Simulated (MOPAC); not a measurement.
# AlSi2NH7F (SMILES [F][AlH][N]([SiH3])[SiH3]): MNDO (COSMO dmso, electric field (0.5, 0.1, 0.2) V/angstrom), part 2 of 2

MOPAC 23.2.5. The steps go on from the part before.

## (3) The triplet

The input, input.mop:

```
mndo triplet precise damp=0.2 1scf eps=46.8 ++
uhf pulay pl itry=80 field=(0.5,0.1,0.2) aux(precision=6) threads=1
AlFH7NSi2

F
Al 1 r2
N 2 r3 1 a3
Si 3 r4 2 a4 1 d4
Si 3 r5 4 a5 2 d5
H 2 r6 1 a6 3 d6
H 4 r7 3 a7 5 d7
H 4 r8 7 a8 3 d8
H 4 r9 7 a9 8 d9
H 5 r10 3 a10 4 d10
H 5 r11 10 a11 3 d11
H 5 r12 11 a12 10 d12

r2 1.767958
r3 1.886731
a3 117.639890
r4 1.742564
a4 110.875080
d4 -58.973090
r5 1.813284
a5 107.070670
d5 -118.045920
r6 1.614086
a6 121.879840
d6 179.551460
r7 1.447681
a7 114.200560
d7 60.205030
r8 1.495547
a8 109.099780
d8 121.121970
r9 1.543308
a9 108.543970
d9 116.011610
r10 1.456882
a10 108.428580
d10 -177.842430
r11 1.455169
a11 111.747110
d11 119.013380
r12 1.481514
a12 111.030470
d12 -121.234890
```

Started as:

```bash
mopac input.mop
```

input.out:

```text
MOPAC v23.2.5
MNDO CALCULATION RESULTS

 *  MNDO       - The MNDO Hamiltonian to be used
 *  TRIPLET    - SPIN STATE DEFINED AS A TRIPLET
 *  FIELD      - AN EXTERNAL ELECTRIC FIELD IS TO BE USED
 *  UHF        - UNRESTRICTED HARTREE-FOCK CALCULATION
 *  EPS=46.8   - USE COSMO IMPLICIT SOLVATION MODEL
 *  PULAY      - PULAY'S METHOD TO BE USED IN SCF
 *  PRECISE    - TIGHTER CRITERIA TO BE USED
 *  1SCF       - DO 1 SCF AND THEN STOP
 *  THREADS=1  - MULTI-THREADING NOT USED
 *  ITRY=      - DO A MAXIMUM OF    80 ITERATIONS FOR SCF
 *  DAMP=      - DAMP SCF OSCILLATIONS USING DAMP=  0.20
 *  AUX        - OUTPUT AUXILIARY INFORMATION
 *  PL         - MONITOR CONVERGENCE IN DENSITY MATRIX
mndo triplet precise damp=0.2 1scf eps=46.8 uhf pulay pl itry=80 field=(0.5,0.1,0.2) aux(precision=6) threads=1 SYMMETRY
 AlFH7NSi2

  ATOM    CHEMICAL      BOND LENGTH      BOND ANGLE     TWIST ANGLE
 NUMBER    SYMBOL       (ANGSTROMS)      (DEGREES)       (DEGREES)
   (I)                     NA:I           NB:NA:I       NC:NB:NA:I       NA    NB    NC
     1       F          0.00000000       0.0000000       0.0000000        0     0     0
     2      Al          1.76795800  *    0.0000000       0.0000000        1     0     0
     3       N          1.88673100  *  117.6398900  *    0.0000000        2     1     0
     4      Si          1.74256400  *  110.8750800  *  -58.9730900  *     3     2     1
     5      Si          1.81328400  *  107.0706700  * -118.0459200  *     3     4     2
     6       H          1.61408600  *  121.8798400  *  179.5514600  *     2     1     3
     7       H          1.44768100  *  114.2005600  *   60.2050300  *     4     3     5
     8       H          1.49554700  *  109.0997800  *  121.1219700  *     4     7     3
     9       H          1.54330800  *  108.5439700  *  116.0116100  *     4     7     8
    10       H          1.45688200  *  108.4285800  * -177.8424300  *     5     3     4
    11       H          1.45516900  *  111.7471100  *  119.0133800  *     5    10     3
    12       H          1.48151400  *  111.0304700  * -121.2348900  *     5    11    10

          CARTESIAN COORDINATES

    NO.       ATOM           X           Y           Z

     1         F          0.0000      0.0000      0.0000
     2        Al          1.7680      0.0000      0.0000
     3         N          2.6432      1.6714      0.0000
     4        Si          2.1878      2.6108     -1.3952
     5        Si          2.1069      2.5978      1.4636
     6         H          2.6204     -1.3706      0.0107
     7         H          2.7890      3.9268     -1.4466
     8         H          0.6990      2.7526     -1.3954
     9         H          2.5632      1.8491     -2.6839
    10         H          2.5196      1.8619      2.6513
    11         H          0.6610      2.7482      1.3979
    12         H          2.7788      3.9181      1.4728

           Empirical Formula: H7 N F Al Si2  =    12 atoms

      MOLECULAR POINT GROUP   :   Cs

 TRIPLET STATE CALCULATION

          UHF CALCULATION, NO. OF ALPHA ELECTRONS =   16
                           NO. OF BETA  ELECTRONS =   14

          THE ELECTRIC FIELD IS   0.50000   0.10000   0.20000 VOLTS/ANGSTROM

 ITERATION   1 PLS= 0.100E+01 0.000E+00 ENERGY     3515.183234 DELTAE 3415.1832337
 ITERATION   2 PLS= 0.430E+00 0.359E+00 ENERGY      106.367640 DELTAE-3408.8155937
 ITERATION   3 PLS= 0.610E-01 0.109E+00 ENERGY       55.254204 DELTAE  -51.1134355
 ITERATION   4 PLS= 0.345E-01 0.892E-01 ENERGY        5.177182 DELTAE  -50.0770227
 ITERATION   5 PLS= 0.416E-02 0.600E-02 ENERGY       13.352772 DELTAE    8.1755904
 ITERATION   6 PLS= 0.102E-02 0.376E-02 ENERGY        2.410968 DELTAE  -10.9418042
 ITERATION   7 PLS= 0.492E-03 0.247E-02 ENERGY       -5.671253 DELTAE   -8.0822209
 ITERATION   8 PLS= 0.144E-02 0.351E-03 ENERGY       -5.130258 DELTAE    0.5409953
 ITERATION   9 PLS= 0.194E-02 0.112E-03 ENERGY       -2.763227 DELTAE    2.3670307
 ITERATION  10 PLS= 0.436E-02 0.773E-04 ENERGY       -6.316328 DELTAE   -3.5531008
 ITERATION  11 PLS= 0.656E-03 0.202E-03 ENERGY       -6.954595 DELTAE   -0.6382673
 ITERATION  12 PLS= 0.177E-03 0.423E-03 ENERGY       -7.348999 DELTAE   -0.3944036
 ITERATION  13 PLS= 0.235E-04 0.503E-03 ENERGY       -7.832613 DELTAE   -0.4836145
 ITERATION  14 PLS= 0.330E-04 0.856E-04 ENERGY       -7.930331 DELTAE   -0.0977184
 ITERATION  15 PLS= 0.458E-04 0.217E-04 ENERGY       -7.895318 DELTAE    0.0350134
 ITERATION  16 PLS= 0.135E-03 0.531E-05 ENERGY       -7.979662 DELTAE   -0.0843436
 ITERATION  17 PLS= 0.107E-04 0.384E-04 ENERGY       -8.020067 DELTAE   -0.0404056
 ITERATION  18 PLS= 0.781E-05 0.168E-04 ENERGY       -8.054487 DELTAE   -0.0344193
 ITERATION  19 PLS= 0.108E-05 0.140E-04 ENERGY       -8.065732 DELTAE   -0.0112456
 ITERATION  20 PLS= 0.241E-06 0.171E-05 ENERGY       -8.068173 DELTAE   -0.0024412
 ITERATION  21 PLS= 0.769E-07 0.637E-06 ENERGY       -8.069569 DELTAE   -0.0013958
 ITERATION  22 PLS= 0.628E-07 0.479E-07 ENERGY       -8.069693 DELTAE   -0.0001241
 ITERATION  23 PLS= 0.166E-07 0.528E-07 ENERGY       -8.069810 DELTAE   -0.0001163
 ITERATION  24 PLS= 0.663E-08 0.736E-08 ENERGY       -8.069827 DELTAE   -0.0000173
 ITERATION  25 PLS= 0.514E-08 0.460E-08 ENERGY       -8.069836 DELTAE   -0.0000095
 ITERATION  26 PLS= 0.251E-09 0.169E-08 ENERGY       -8.069838 DELTAE   -0.0000021
 ITERATION  27 PLS= 0.745E-09 0.337E-09 ENERGY       -8.069840 DELTAE   -0.0000011
 ITERATION   1 PLS= 0.658E-10 0.210E-09 ENERGY      -20.194067 DELTAE -120.1940666
 ITERATION   2 PLS= 0.229E-01 0.231E-01 ENERGY      -21.436183 DELTAE   -1.2421167
 ITERATION   3 PLS= 0.216E-03 0.151E-03 ENERGY      -21.927899 DELTAE   -0.4917156
 ITERATION   4 PLS= 0.111E-03 0.543E-04 ENERGY      -22.425017 DELTAE   -0.4971181
 ITERATION   5 PLS= 0.237E-04 0.536E-05 ENERGY      -22.553477 DELTAE   -0.1284601
 ITERATION   6 PLS= 0.577E-05 0.253E-05 ENERGY      -22.588107 DELTAE   -0.0346297
 ITERATION   7 PLS= 0.114E-05 0.165E-05 ENERGY      -22.591630 DELTAE   -0.0035232
 ITERATION   8 PLS= 0.455E-06 0.991E-06 ENERGY      -22.593115 DELTAE   -0.0014854
 ITERATION   9 PLS= 0.137E-06 0.583E-07 ENERGY      -22.593789 DELTAE   -0.0006735
 ITERATION  10 PLS= 0.478E-07 0.122E-07 ENERGY      -22.594079 DELTAE   -0.0002904
 ITERATION  11 PLS= 0.183E-07 0.288E-08 ENERGY      -22.594237 DELTAE   -0.0001580
 ITERATION  12 PLS= 0.300E-08 0.234E-08 ENERGY      -22.594256 DELTAE   -0.0000186
 ITERATION  13 PLS= 0.432E-09 0.185E-09 ENERGY      -22.594257 DELTAE   -0.0000014

 -------------------------------------------------------------------------------
 mndo triplet precise damp=0.2 1scf eps=46.8 uhf pulay pl itry=80 field=(0.5,0.1,0.2) aux(precision=6) threads=1 SYMMETRY
 AlFH7NSi2

     1SCF WAS SPECIFIED, SO BFGS WAS NOT USED
     SCF FIELD WAS ACHIEVED

                              MNDO CALCULATION

          FINAL HEAT OF FORMATION =        -22.59426 KCAL/MOL =     -94.53437 KJ/MOL
          VAN DER WAALS AREA      =        162.24 SQUARE ANGSTROMS

          DIELECTRIC ENERGY       =         -0.77439 EV
          COSMO AREA              =        162.24 SQUARE ANGSTROMS
          COSMO VOLUME            =        169.88 CUBIC ANGSTROMS

          IONIZATION POTENTIAL    =          7.538139 EV
          ALPHA SOMO LUMO (EV)    =         -7.538 -0.601
          BETA  SOMO LUMO (EV)    =        -11.784 -3.237
          NO. OF ALPHA ELECTRONS  =         16
          NO. OF BETA  ELECTRONS  =         14
          MOLECULAR WEIGHT        =        123.2129         POINT GROUP:  Cs

          MOLECULAR DIMENSIONS (Angstroms)

            Atom       Atom       Distance
            H     7    H     6     5.49674
            H    10    H     9     5.14744
            F     1    H    12     2.67389

          SCF CALCULATIONS        =          2

          WALL-CLOCK TIME         =      0.027 SECONDS
          COMPUTATION TIME        =      0.027 SECONDS

  ATOM    CHEMICAL      BOND LENGTH      BOND ANGLE     TWIST ANGLE
 NUMBER    SYMBOL       (ANGSTROMS)      (DEGREES)       (DEGREES)
   (I)                     NA:I           NB:NA:I       NC:NB:NA:I       NA    NB    NC
     1       F          0.00000000       0.0000000       0.0000000        0     0     0
     2      Al          1.76795800  *    0.0000000       0.0000000        1     0     0
     3       N          1.88673100  *  117.6398900  *    0.0000000        2     1     0
     4      Si          1.74256400  *  110.8750800  *  -58.9730900  *     3     2     1
     5      Si          1.81328400  *  107.0706700  * -118.0459200  *     3     4     2
     6       H          1.61408600  *  121.8798400  *  179.5514600  *     2     1     3
     7       H          1.44768100  *  114.2005600  *   60.2050300  *     4     3     5
     8       H          1.49554700  *  109.0997800  *  121.1219700  *     4     7     3
     9       H          1.54330800  *  108.5439700  *  116.0116100  *     4     7     8
    10       H          1.45688200  *  108.4285800  * -177.8424300  *     5     3     4
    11       H          1.45516900  *  111.7471100  *  119.0133800  *     5    10     3
    12       H          1.48151400  *  111.0304700  * -121.2348900  *     5    11    10

                             CARTESIAN COORDINATES

   1    F        0.000000000     0.000000000     0.000000000
   2   Al        1.767958000     0.000000000     0.000000000
   3    N        2.643236865     1.671418791     0.000000000
   4   Si        2.187836211     2.610819362    -1.395229768
   5   Si        2.106870049     2.597801563     1.463599830
   6    H        2.620420709    -1.370571347     0.010729737
   7    H        2.788995729     3.926778326    -1.446606001
   8    H        0.699023815     2.752588380    -1.395387495
   9    H        2.563207674     1.849079692    -2.683891292
  10    H        2.519645393     1.861877438     2.651260286
  11    H        0.660980615     2.748155365     1.397916516
  12    H        2.778823091     3.918133977     1.472827907

           Empirical Formula: H7 N F Al Si2  =    12 atoms

      MOLECULAR POINT GROUP   :   Cs

          ALPHA EIGENVALUES
 -40.70228 -35.77984 -21.36765 -20.53215 -16.78806 -16.09511 -15.67644 -15.03693
 -14.21752 -13.99566 -13.84567 -13.51648 -13.10257 -12.71493 -12.53901  -7.53814
  -0.60140  -0.29836  -0.04249   0.04492   0.29515   0.62624   0.81874   1.10186
   1.33144   1.65867   3.48555

           BETA EIGENVALUES
 -40.47270 -33.38721 -20.80792 -19.90546 -15.81399 -14.97703 -14.76911 -14.18880
 -13.92883 -13.70463 -13.68435 -13.02584 -12.52539 -11.78417  -3.23657  -0.39506
  -0.35728   0.05141   0.20629   0.31774   0.81365   0.95616   1.07394   1.45921
   1.63640   2.84375   4.13937

              NET ATOMIC CHARGES AND DIPOLE CONTRIBUTIONS

  ATOM NO.   TYPE          CHARGE      No. of ELECS.   s-Pop       p-Pop
    1          F          -0.482298        7.4823     1.88506     5.59724
    2         Al           0.624049        2.3760     1.26252     1.11343
    3          N          -0.667390        5.6674     1.74592     3.92147
    4         Si           1.409727        2.5903     1.06497     1.52530
    5         Si           1.499378        2.5006     1.05449     1.44613
    6          H          -0.427590        1.4276     1.42759
    7          H          -0.369833        1.3698     1.36983
    8          H          -0.235879        1.2359     1.23588
    9          H          -0.320636        1.3206     1.32064
   10          H          -0.375302        1.3753     1.37530
   11          H          -0.255842        1.2558     1.25584
   12          H          -0.398382        1.3984     1.39838
 DIPOLE           X         Y         Z       TOTAL
 POINT-CHG.     1.066     6.672     0.040     6.756
 HYBRID        -0.790    -0.703    -0.623     1.227
 SUM            0.277     5.969    -0.583     6.003

          ATOMIC ORBITAL ELECTRON POPULATIONS

     Atom    s        px        py        pz
    1  F   1.88506   1.71220   1.96534   1.91970
    2 Al   1.26252   0.47733   0.51326   0.12284
    3  N   1.74592   1.02175   1.49161   1.40810
    4 Si   1.06497   0.55269   0.47631   0.49630
    5 Si   1.05449   0.53627   0.44291   0.46695
    6  H   1.42759
    7  H   1.36983
    8  H   1.23588
    9  H   1.32064
   10  H   1.37530
   11  H   1.25584
   12  H   1.39838

                    (SZ)    =    1.000000
                    (S**2)  =    2.026140

          ATOMIC ORBITAL SPIN POPULATIONS

    Atom   Total    s     px     py     pz
         Atomic
    1  F  0.0427  0.004  0.043 -0.004 -0.002
    2 Al  0.4561  0.462  0.012 -0.033  0.015
    3  N  1.1998  0.118  0.894  0.127  0.061
    4 Si -0.0633 -0.008 -0.031 -0.013 -0.011
    5 Si -0.0484 -0.004 -0.019 -0.013 -0.012
    6  H  0.2389  0.239
    7  H  0.0203  0.020
    8  H  0.0784  0.078
    9  H  0.0063  0.006
   10  H  0.0050  0.005
   11  H  0.0466  0.047
   12  H  0.0174  0.017

 *                    *
 * JOB ENDED NORMALLY *
 *                    *

 TOTAL JOB TIME:             0.04 SECONDS

 == MOPAC DONE ==
```

It took 0.06 s on 1 thread of Arm Neoverse N1, shared host.

## (4) Outcome

The summary covers parts 1 to 2.

Level: MNDO (COSMO dmso, electric field (0.5, 0.1, 0.2) V/angstrom).

```
                                        quantity           value
                          singlet: dipole moment          0.42 D
                          singlet: HOMO–LUMO gap        10.52 eV
                      singlet: heat of formation  -97.6 kcal/mol
                          triplet: dipole moment          6.00 D
                      triplet: heat of formation  -22.6 kcal/mol
                                   triplet: ⟨S²⟩           2.026
vertical energy of the triplet above the singlet        3.251 eV
```

What this shows: At this shape the triplet lies 3.25 eV (314 kJ/mol) above the singlet.
